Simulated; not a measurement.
# C: one candidate structure, part 2 of 4

Aim: relax C from this start, alpha-boron type (R-3m, No. 166), and see where it ends.

DFT PBE, scalar-relativistic, plane waves, PAW. Earlier steps stand in the parts before.

## (3) Coarse relaxation

File input.yaml:

```yaml
crystal:
  lattice:
    - [2.8676954686, 1.6556647507, 4.8905740518]
    - [-2.8676954686, 1.6556647507, 4.8905740518]
    - [0.0, -3.3113295014, 4.8905740518]
  atoms:
    - { symbol: C, position: [0.01019, 0.65361, 0.01019] }
    - { symbol: C, position: [0.01019, 0.01019, 0.65361] }
    - { symbol: C, position: [0.65361, 0.01019, 0.01019] }
    - { symbol: C, position: [0.98981, 0.34639, 0.98981] }
    - { symbol: C, position: [0.34639, 0.98981, 0.98981] }
    - { symbol: C, position: [0.98981, 0.98981, 0.34639] }
    - { symbol: C, position: [0.22118, 0.6306, 0.22118] }
    - { symbol: C, position: [0.22118, 0.22118, 0.6306] }
    - { symbol: C, position: [0.6306, 0.22118, 0.22118] }
    - { symbol: C, position: [0.77882, 0.3694, 0.77882] }
    - { symbol: C, position: [0.3694, 0.77882, 0.77882] }
    - { symbol: C, position: [0.77882, 0.77882, 0.3694] }
basis:
  ecutwfc: 420
kpoints:
  mp_grid: { grid: [6, 6, 6] }
hamiltonian:
  xc: pbe
scf:
  occupations: { method: gaussian, width: 0.1 }
  lower_state_search: "off"
output:
  forces: true
  stress: true
  eigenvalues: true
relax:
  adjacent_minimum: "off"
  f_tol: 0.04
  max_steps: 70
  cell: { stress_tol: 0.4 }
```

Standard output:

```text
Warning: RAYON_NUM_THREADS=1 ignored (pool sized by the plan → 1); use --threads N
Engine: dft, x86_64-unknown-linux-gnu
Pseudopotentials: kind: paw
Pseudopotential: C, paw, valence charge 4, recommended cutoff 420 eV (normal), C.paw
Functional definition: PBE
  parameter kappa = 0.804
  parameter beta = 0.06672455060314922
  exchange = pbe_x(kappa = kappa, mu = beta*pi^2/3)
  correlation = pbe_c(beta = beta)
Crystal: 12 atoms, lattice volume = 139.321 Å³
Basis set: ecut = 420 eV, 2741 PW (Γ), exchange–correlation on 80×80×80 points (8 copies of the dense FFT grid, shifted against one another)
Bands: 36, of which v1, the nominal top of the filled ones, is band 24 counted from 1 (23 counted from 0)
Symmetry: 12 space group operations
Space group: R-3m (ITA 166), of the structure as read, at distance tolerance 5.2e-5 Å
k-points: 32 of 216
Non-local potential: C, projectors of the file, l = 0: 2, l = 1: 2, l = 2: 1
PAW form: soft (Blöchl's): semilocal exchange-correlation on the pseudo side does not see the compensation charge
PAW one-centre angular grid: C, 110 points (default); XC on 64 Gauss nodes
Initial density: superposition of atomic densities (neutral atoms: chi_scale 0, normalization atom), corrected by the library's trained network
Initial wavefunctions: pseudopotential atomic-orbital guess
Functional: x = pbe(κ = 0.804, μ = 0.2195149727645171), c = pbe(β = 0.06672455060314922)
SCF iter   1: F=—  HF=-2962.720315 eV  |F-HF|=—  |Δ(HF+E_count)|=         —  Δρ=1.08e-2  dr2=1.24e-1  ethr=1.77e-3  ⟨swp⟩=4.8  Hψ=4754  notcnv=0
preconditioner: auto → LDOS  [metal: Δε(μ)=0.013 eV  Ē_g=8.659 eV  σ=0.100 eV  W_gap=0.07  n_scr=26 (ndim 8)  ℏωp=21.8 eV  f_vac=0.037  D(μ)=7.49/eV (n_scr^D=64)  β→1.0]
SCF iter   2: F=—  HF=-2962.706588 eV  |F-HF|=—  |Δ(HF+E_count)|=   1.37e-2  Δρ=5.76e-3  dr2=4.00e-2  ethr=2.59e-4  ⟨swp⟩=2.0  Hψ=2095  notcnv=0  defer=164
SCF iter   3: F=—  HF=-2962.698647 eV  |F-HF|=—  |Δ(HF+E_count)|=   7.94e-3  Δρ=8.13e-4  dr2=1.35e-3  ethr=8.34e-5  ⟨swp⟩=2.0  Hψ=1595  notcnv=0  defer=164
SCF iter   4: F=—  HF=-2962.698697 eV  |F-HF|=—  |Δ(HF+E_count)|=   5.07e-5  Δρ=2.09e-4  dr2=6.66e-5  ethr=2.82e-6  ⟨swp⟩=2.0  Hψ=1691  notcnv=0  defer=164
SCF iter   5: F=—  HF=-2962.698747 eV  |F-HF|=—  |Δ(HF+E_count)|=   4.96e-5  Δρ=5.82e-5  dr2=5.36e-6  ethr=1.39e-7  ⟨swp⟩=2.0  Hψ=1719  notcnv=0  defer=144
SCF iter   6: F=—  HF=-2962.698746 eV  |F-HF|=—  |Δ(HF+E_count)|=   4.43e-7  Δρ=1.52e-5  dr2=3.23e-7  ethr=1.12e-8  ⟨swp⟩=2.0  Hψ=1680  notcnv=0  defer=144
SCF iter   7: F=-2962.698747 eV  HF=-2962.698747 eV  |F-HF|=1.91e-9  |Δ(HF+E_count)|=   2.17e-7  Δρ=4.20e-6  dr2=2.04e-8  ethr=2.08e-10  ⟨swp⟩=9.6  Hψ=4913  notcnv=0
SCF 1 converged in 7 iterations: F = -2962.698747 eV  dr2 = 2.04e-8
relax step   1: F+E_penalty+E_count = -2962.69874655 eV  Δ(F+E_penalty+E_count) = +0.000e0 eV  max|allowed force component| = 1.341e0 eV/Å  Δτ_max = 0.0000 Å  P = -25.990 GPa  Ω = 139.321 Å³  (7 SCF iters, dr2 threshold 1.00e-7 eV, accepted)
[... from here on, the SCF cycles and remarks between the steps are left out ...]
relax step   2: F+E_penalty+E_count = -2966.34417783 eV  Δ(F+E_penalty+E_count) = -3.645e0 eV  max|allowed force component| = 1.763e0 eV/Å  Δτ_max = 0.0417 Å  P = -23.955 GPa  Ω = 120.514 Å³  energy of the carried Pulay correction = +3.857e-2 eV  (6 SCF iters, dr2 threshold 1.20e-6 eV, accepted)
relax step   3: F+E_penalty+E_count = -2970.58423108 eV  Δ(F+E_penalty+E_count) = -4.240e0 eV  max|allowed force component| = 3.821e0 eV/Å  Δτ_max = 0.0802 Å  P = -15.344 GPa  Ω = 102.947 Å³  energy of the carried Pulay correction = +8.004e-2 eV  (6 SCF iters, dr2 threshold 1.20e-6 eV, accepted)
relax step   4: F+E_penalty+E_count = -2975.39264207 eV  Δ(F+E_penalty+E_count) = -4.808e0 eV  max|allowed force component| = 4.643e0 eV/Å  Δτ_max = 0.1263 Å  P = +9.872 GPa  Ω = 88.162 Å³  energy of the carried Pulay correction = +1.199e-1 eV  (7 SCF iters, dr2 threshold 1.20e-6 eV, accepted)
relax step   5: F+E_penalty+E_count = -2977.81774714 eV  Δ(F+E_penalty+E_count) = -2.425e0 eV  max|allowed force component| = 5.105e0 eV/Å  Δτ_max = 0.1891 Å  P = +82.793 GPa  Ω = 77.182 Å³  energy of the carried Pulay correction = +1.530e-1 eV  (7 SCF iters, dr2 threshold 1.20e-6 eV, accepted)
relax step   6: F+E_penalty+E_count = -2983.31756168 eV  Δ(F+E_penalty+E_count) = -5.500e0 eV  max|allowed force component| = 2.747e0 eV/Å  Δτ_max = 0.0961 Å  P = +46.240 GPa  Ω = 87.319 Å³  energy of the carried Pulay correction = +1.223e-1 eV  (6 SCF iters, dr2 threshold 1.20e-6 eV, accepted)
relax step   7: F+E_penalty+E_count = -2986.92332317 eV  Δ(F+E_penalty+E_count) = -3.606e0 eV  max|allowed force component| = 2.229e0 eV/Å  Δτ_max = 0.0858 Å  P = +18.153 GPa  Ω = 97.768 Å³  energy of the carried Pulay correction = +9.344e-2 eV  (6 SCF iters, dr2 threshold 1.20e-6 eV, accepted)
relax step   8: F+E_penalty+E_count = -2989.65370430 eV  Δ(F+E_penalty+E_count) = -2.730e0 eV  max|allowed force component| = 1.973e0 eV/Å  Δτ_max = 0.1050 Å  P = +13.894 GPa  Ω = 104.504 Å³  energy of the carried Pulay correction = +7.612e-2 eV  (6 SCF iters, dr2 threshold 1.20e-6 eV, accepted)
relax step   9: F+E_penalty+E_count = -2991.00502118 eV  Δ(F+E_penalty+E_count) = -1.351e0 eV  max|allowed force component| = 4.200e-1 eV/Å  Δτ_max = 0.0716 Å  P = +11.659 GPa  Ω = 110.760 Å³  energy of the carried Pulay correction = +6.088e-2 eV  (6 SCF iters, dr2 threshold 1.20e-6 eV, accepted)
relax step  10: F+E_penalty+E_count = -2991.56716773 eV  Δ(F+E_penalty+E_count) = -5.621e-1 eV  max|allowed force component| = 1.223e0 eV/Å  Δτ_max = 0.0495 Å  P = +6.033 GPa  Ω = 118.213 Å³  energy of the carried Pulay correction = +4.368e-2 eV  (6 SCF iters, dr2 threshold 1.20e-6 eV, accepted)
relax step  11: F+E_penalty+E_count = -2992.25087511 eV  Δ(F+E_penalty+E_count) = -6.837e-1 eV  max|allowed force component| = 5.268e-1 eV/Å  Δτ_max = 0.0770 Å  P = +1.448 GPa  Ω = 129.611 Å³  energy of the carried Pulay correction = +1.924e-2 eV  (7 SCF iters, dr2 threshold 1.20e-6 eV, accepted)
relax step  12: F+E_penalty+E_count = -2992.41282356 eV  Δ(F+E_penalty+E_count) = -1.619e-1 eV  max|allowed force component| = 5.541e-1 eV/Å  Δτ_max = 0.0389 Å  P = -0.508 GPa  Ω = 135.481 Å³  energy of the carried Pulay correction = +7.446e-3 eV  (6 SCF iters, dr2 threshold 1.20e-6 eV, accepted)
relax step  13: F+E_penalty+E_count = -2992.46168169 eV  Δ(F+E_penalty+E_count) = -4.886e-2 eV  max|allowed force component| = 6.778e-1 eV/Å  Δτ_max = 0.0860 Å  P = +1.038 GPa  Ω = 132.780 Å³  energy of the carried Pulay correction = +1.281e-2 eV  (6 SCF iters, dr2 threshold 1.20e-6 eV, accepted)
relax step  14: F+E_penalty+E_count = -2992.48712216 eV  Δ(F+E_penalty+E_count) = -2.544e-2 eV  max|allowed force component| = 2.154e-2 eV/Å  Δτ_max = 0.0281 Å  P = -0.190 GPa  Ω = 135.562 Å³  energy of the carried Pulay correction = +7.286e-3 eV  (6 SCF iters, dr2 threshold 1.20e-6 eV, accepted)
relax step  15: F+E_penalty+E_count = -2992.73442940 eV  Δ(F+E_penalty+E_count) = -2.473e-1 eV  max|allowed force component| = 3.292e-2 eV/Å  Δτ_max = 0.0000 Å  P = +1.399 GPa  Ω = 135.562 Å³  stress off target by 4.50e0 GPa  SCF on the basis re-selected at this cell (its energy is not comparable with the rows above)  (6 SCF iters)
relax step  16: F+E_penalty+E_count = -2992.84762066 eV  Δ(F+E_penalty+E_count) = -1.132e-1 eV  max|allowed force component| = 1.630e-1 eV/Å  Δτ_max = 0.0113 Å  P = +1.104 GPa  Ω = 140.503 Å³  energy of the carried Pulay correction = -1.597e-2 eV  (6 SCF iters, dr2 threshold 1.20e-6 eV, accepted)
relax step  17: F+E_penalty+E_count = -2992.90089371 eV  Δ(F+E_penalty+E_count) = -5.327e-2 eV  max|allowed force component| = 1.637e-1 eV/Å  Δτ_max = 0.0085 Å  P = +1.103 GPa  Ω = 145.318 Å³  energy of the carried Pulay correction = -3.124e-2 eV  (6 SCF iters, dr2 threshold 1.20e-6 eV, accepted)
relax step  18: F+E_penalty+E_count = -2992.90390806 eV  Δ(F+E_penalty+E_count) = -3.014e-3 eV  max|allowed force component| = 8.237e-2 eV/Å  Δτ_max = 0.0182 Å  P = -0.508 GPa  Ω = 150.554 Å³  energy of the carried Pulay correction = -4.660e-2 eV  (5 SCF iters, dr2 threshold 1.20e-6 eV, accepted)
relax step  19: F+E_penalty+E_count = -2992.90947585 eV  Δ(F+E_penalty+E_count) = -5.568e-3 eV  max|allowed force component| = 1.371e-2 eV/Å  Δτ_max = 0.0071 Å  P = -0.018 GPa  Ω = 149.692 Å³  energy of the carried Pulay correction = -4.414e-2 eV  (5 SCF iters, dr2 threshold 1.06e-6 eV, accepted)
relax step  20: F+E_penalty+E_count = -2993.02535918 eV  Δ(F+E_penalty+E_count) = -1.159e-1 eV  max|allowed force component| = 1.809e-2 eV/Å  Δτ_max = 0.0000 Å  P = +0.807 GPa  Ω = 149.692 Å³  stress off target by 1.85e0 GPa  SCF on the basis re-selected at this cell (its energy is not comparable with the rows above)  (6 SCF iters)
relax step  21: F+E_penalty+E_count = -2993.05628751 eV  Δ(F+E_penalty+E_count) = -3.093e-2 eV  max|allowed force component| = 1.484e-2 eV/Å  Δτ_max = 0.0022 Å  P = +0.500 GPa  Ω = 155.235 Å³  energy of the carried Pulay correction = -1.803e-2 eV  (5 SCF iters, dr2 threshold 1.20e-6 eV, accepted)
relax step  22: F+E_penalty+E_count = -2993.04089008 eV  Δ(F+E_penalty+E_count) = +1.540e-2 eV  max|allowed force component| = 6.530e-2 eV/Å  Δτ_max = 0.0067 Å  P = -1.003 GPa  Ω = 162.190 Å³  energy of the carried Pulay correction = -4.647e-2 eV  (6 SCF iters, dr2 threshold 1.20e-6 eV, accepted)
relax step  23: F+E_penalty+E_count = -2993.04758874 eV  Δ(F+E_penalty+E_count) = -6.699e-3 eV  max|allowed force component| = 1.232e-2 eV/Å  Δτ_max = 0.0069 Å  P = +0.041 GPa  Ω = 161.938 Å³  energy of the carried Pulay correction = -4.596e-2 eV  (5 SCF iters, dr2 threshold 1.20e-6 eV, accepted)
relax step  24: F+E_penalty+E_count = -2993.11678942 eV  Δ(F+E_penalty+E_count) = -6.920e-2 eV  max|allowed force component| = 1.254e-2 eV/Å  Δτ_max = 0.0000 Å  P = +0.213 GPa  Ω = 161.938 Å³  stress off target by 6.94e-1 GPa  SCF on the basis re-selected at this cell (its energy is not comparable with the rows above)  (5 SCF iters)
relax step  25: F+E_penalty+E_count = -2993.11706985 eV  Δ(F+E_penalty+E_count) = -2.804e-4 eV  max|allowed force component| = 2.537e-2 eV/Å  Δτ_max = 0.0011 Å  P = +0.084 GPa  Ω = 166.472 Å³  energy of the carried Pulay correction = -1.366e-2 eV  (5 SCF iters, dr2 threshold 1.20e-6 eV, accepted)
relax step  26: F+E_penalty+E_count = -2993.10885444 eV  Δ(F+E_penalty+E_count) = +8.215e-3 eV  max|allowed force component| = 5.024e-3 eV/Å  Δτ_max = 0.0004 Å  P = -0.002 GPa  Ω = 169.668 Å³  energy of the carried Pulay correction = -2.479e-2 eV  (7 SCF iters, accepted)
relax step  27: F+E_penalty+E_count = -2993.14059666 eV  Δ(F+E_penalty+E_count) = -3.174e-2 eV  max|allowed force component| = 4.848e-3 eV/Å  Δτ_max = 0.0000 Å  P = +0.065 GPa  Ω = 169.668 Å³  stress off target by 3.14e-1 GPa  SCF on the basis re-selected at this cell (its energy is not comparable with the rows above)  (5 SCF iters)
basis re-selected at this cell: Δ(F+E_penalty+E_count) = -3.174e-2 eV, ΔP = +0.067 GPa vs the last step (what re-selecting the basis moved, of the pressure what is left beyond the Pulay correction that the steps carried, after the strain that the cell walked since its last selection, with what the two solves' SCF thresholds leave and, on support functions, any second-order correction that the steps lacked; it is no measure of the basis error at this ecutwfc). This SCF's stress stands 3.14e-1 GPa from its target on what of the cell is left free (relax.cell.stress_tol is 4.00e-1 GPa) and its largest allowed force component is 4.85e-3 eV/Å (relax.f_tol is 4.00e-2 eV/Å): within both
SCF converged after 5 iterations
Free energy (F): -2993.140597 eV
Harris-Foulkes:  -2993.140597 eV  (|F-HF|=4.07e-10)
Internal energy: -2993.115214 eV  (E = F + TS)
E sigma→0 (E₀):  -2993.127905 eV
Entropy (-TS):   -0.025382 eV (-2.115 meV/atom)
Fermi energy:    1.551325 eV
--- Per-component energies (eV) ---
  E_band       = -294.351366
  E_kinetic    = 1067.445670
  E_local      = -2640.413023  (includes V_loc(G=0)·N_el)
  E_nonlocal   = 329.284003
  E_hartree    = 862.390930
  E_xc         = -562.818827
  E_vxc        = -695.186764  (∫ρ·V_xc dr)
  E_paw        = -1191.077368  (= ΣΔE_a)
  E_vpaw       = -80.263808  (= ΣTr[D̂ρ^β])
  E_aug_tail   = 0.000099  (compensation charges beyond the density's cutoff)
  E_ewald      = -857.926698
  E_smearing   = -0.025382  (= −TS)
  E_closure    = 0.000000  (closes the sum)
  Σ components = -2993.140597   (vs F -2993.140597, Δ=0.00e0)
--- Forces (eV/Å), atoms counted from 1 ---
  atom   1  C     -0.00419814     0.00242380    -0.00341798
  atom   2  C     -0.00000000    -0.00484759    -0.00341798
  atom   3  C      0.00419814     0.00242380    -0.00341798
  atom   4  C      0.00419814    -0.00242380     0.00341798
  atom   5  C     -0.00419814    -0.00242380     0.00341798
  atom   6  C      0.00000000     0.00484759     0.00341798
  atom   7  C     -0.00227963     0.00131615    -0.00103626
  atom   8  C      0.00000000    -0.00263229    -0.00103626
  atom   9  C      0.00227963     0.00131615    -0.00103626
  atom  10  C      0.00227963    -0.00131615     0.00103626
  atom  11  C     -0.00227963    -0.00131615     0.00103626
  atom  12  C     -0.00000000     0.00263229     0.00103626
  max |Σ_I F_I| component: 2.33e-17 eV/Å
--- Stress (GPa, compression-positive) ---
       -0.060117      -0.000000      -0.000000
       -0.000000      -0.060117       0.000000
       -0.000000      -0.000000       0.314174
  P = ⅓ Tr σ = 0.0646 GPa (0.646 kbar)
--- Band table (eV; the first three rows and the last of 32) ---
  k-point 0: bands = ["-17.2036", "-15.7454", "-15.6989", "-11.6564", "-11.6564", "-11.0396", "-11.0396", "-8.7627", "-7.9186", "-7.9186", "-5.3665", "-5.3665", "-5.0367", "-4.6742", "-4.6737", "-3.3323", "-0.7230", "-0.1673", "0.0715", "0.0715", "0.2077", "0.2077", "1.4110", "1.4110", "1.9479", "1.9479", "4.8049", "4.8049", "5.6161", "5.6161", "6.5933", "6.6851", "8.8201", "9.1315", "9.1500", "9.1500"]
[... 3 lines left out ...]
--- Relaxed structure (23 steps of the walk, 23 accepted, 4 SCFs on fresh bases) ---
  F+E_penalty+E_count = -2993.14059666 eV   max|allowed force component| = 4.848e-3 eV/Å   (the final SCF, on the basis selected at the relaxed cell)
  cell:  # Å, volume = 169.6675 Å³
    - [2.5672777357286205, 1.482218491807452, 7.431259078955281]
    - [-2.5672777357286205, 1.482218491807452, 7.431259078955281]
    - [5.040028490117813e-34, -2.964436983614904, 7.431259078955281]
  atoms:
    - { symbol: C, position: [-0.07535090438291833, 0.6510726087682168, -0.07535090438291853] }
    - { symbol: C, position: [-0.07535090438291842, -0.07535090438291842, 0.651072608768217] }
    - { symbol: C, position: [0.6510726087682168, -0.07535090438291833, -0.07535090438291853] }
    - { symbol: C, position: [1.0753509043829186, 0.3489273912317833, 1.0753509043829186] }
    - { symbol: C, position: [0.3489273912317833, 1.0753509043829186, 1.0753509043829186] }
    - { symbol: C, position: [1.0753509043829186, 1.0753509043829186, 0.3489273912317832] }
    - { symbol: C, position: [0.15149880608615512, 0.6967600524486668, 0.15149880608615499] }
    - { symbol: C, position: [0.151498806086155, 0.151498806086155, 0.6967600524486668] }
    - { symbol: C, position: [0.6967600524486668, 0.15149880608615512, 0.15149880608615499] }
    - { symbol: C, position: [0.8485011939138449, 0.30323994755133327, 0.8485011939138448] }
    - { symbol: C, position: [0.30323994755133327, 0.8485011939138449, 0.8485011939138448] }
    - { symbol: C, position: [0.8485011939138449, 0.8485011939138449, 0.30323994755133316] }
```

It took 3.9 min on 1 thread of an x86-64 CPU, shared host; peak memory 0.65 GiB.

Relaxation path:

```
step  energy from step 1 (eV/cell)  largest force component (eV/Å)  pressure (GPa)  volume (Å³)
   1                        0.0000                          1.3412          -25.99       139.32
   2                       -3.6454                          1.7625          -23.95       120.51
   3                       -7.8855                          3.8206          -15.34       102.95
   4                      -12.6939                          4.6432            9.87        88.16
   5                      -15.1190                          5.1045           82.79        77.18
   6                      -20.6188                          2.7466           46.24        87.32
   7                      -24.2246                          2.2288           18.15        97.77
   8                      -26.9550                          1.9733           13.89       104.50
   9                      -28.3063                          0.4200           11.66       110.76
  10                      -28.8684                          1.2229            6.03       118.21
  11                      -29.5521                          0.5268            1.45       129.61
  12                      -29.7141                          0.5541           -0.51       135.48
  13                      -29.7629                          0.6778            1.04       132.78
  14                      -29.7884                          0.0215           -0.19       135.56
  15                      -30.0357                          0.0329            1.40       135.56
  16                      -30.1489                          0.1630            1.10       140.50
  17                      -30.2021                          0.1637            1.10       145.32
  18                      -30.2052                          0.0824           -0.51       150.55
  19                      -30.2107                          0.0137           -0.02       149.69
  20                      -30.3266                          0.0181            0.81       149.69
  21                      -30.3575                          0.0148            0.50       155.24
  22                      -30.3421                          0.0653           -1.00       162.19
  23                      -30.3488                          0.0123            0.04       161.94
  24                      -30.4180                          0.0125            0.21       161.94
  25                      -30.4183                          0.0254            0.08       166.47
  26                      -30.4101                          0.0050            0.00       169.67
  27                      -30.4419                          0.0048            0.06       169.67
```

Step 1 is the start. Steps 15, 20, 24, 27 each repeat the geometry before them on a plane-wave basis chosen anew, so the energy can jump there without any move. The walk judges its steps with a correction for the finite basis (Pulay term) that this column leaves out, so accepted steps can climb here and lower ones be refused.

Lengths and angles in the start's conventional setting:

|  | before | after | change |
| --- | --- | --- | --- |
| a (Å) | 5.735 | 5.135 | -10.5 % |
| b (Å) | 5.735 | 5.135 | -10.5 % |
| c (Å) | 14.672 | 22.294 | +52.0 % |
| volume (Å³/atom) | 11.61 | 14.14 | +21.8 % |
| shortest distance (Å) | 1.949 | 1.342 | -31.1 % |
| space group (0.01 Å) | R-3m | R-3m | same |

The end holds layers, chains or molecules that no bond joins, and this functional has no dispersion term, so the space between them comes out too large.

Forces and stress were held to the start's 12 operations: a distortion of lower symmetry was not tested.

(Continued in part 3 of 4.)
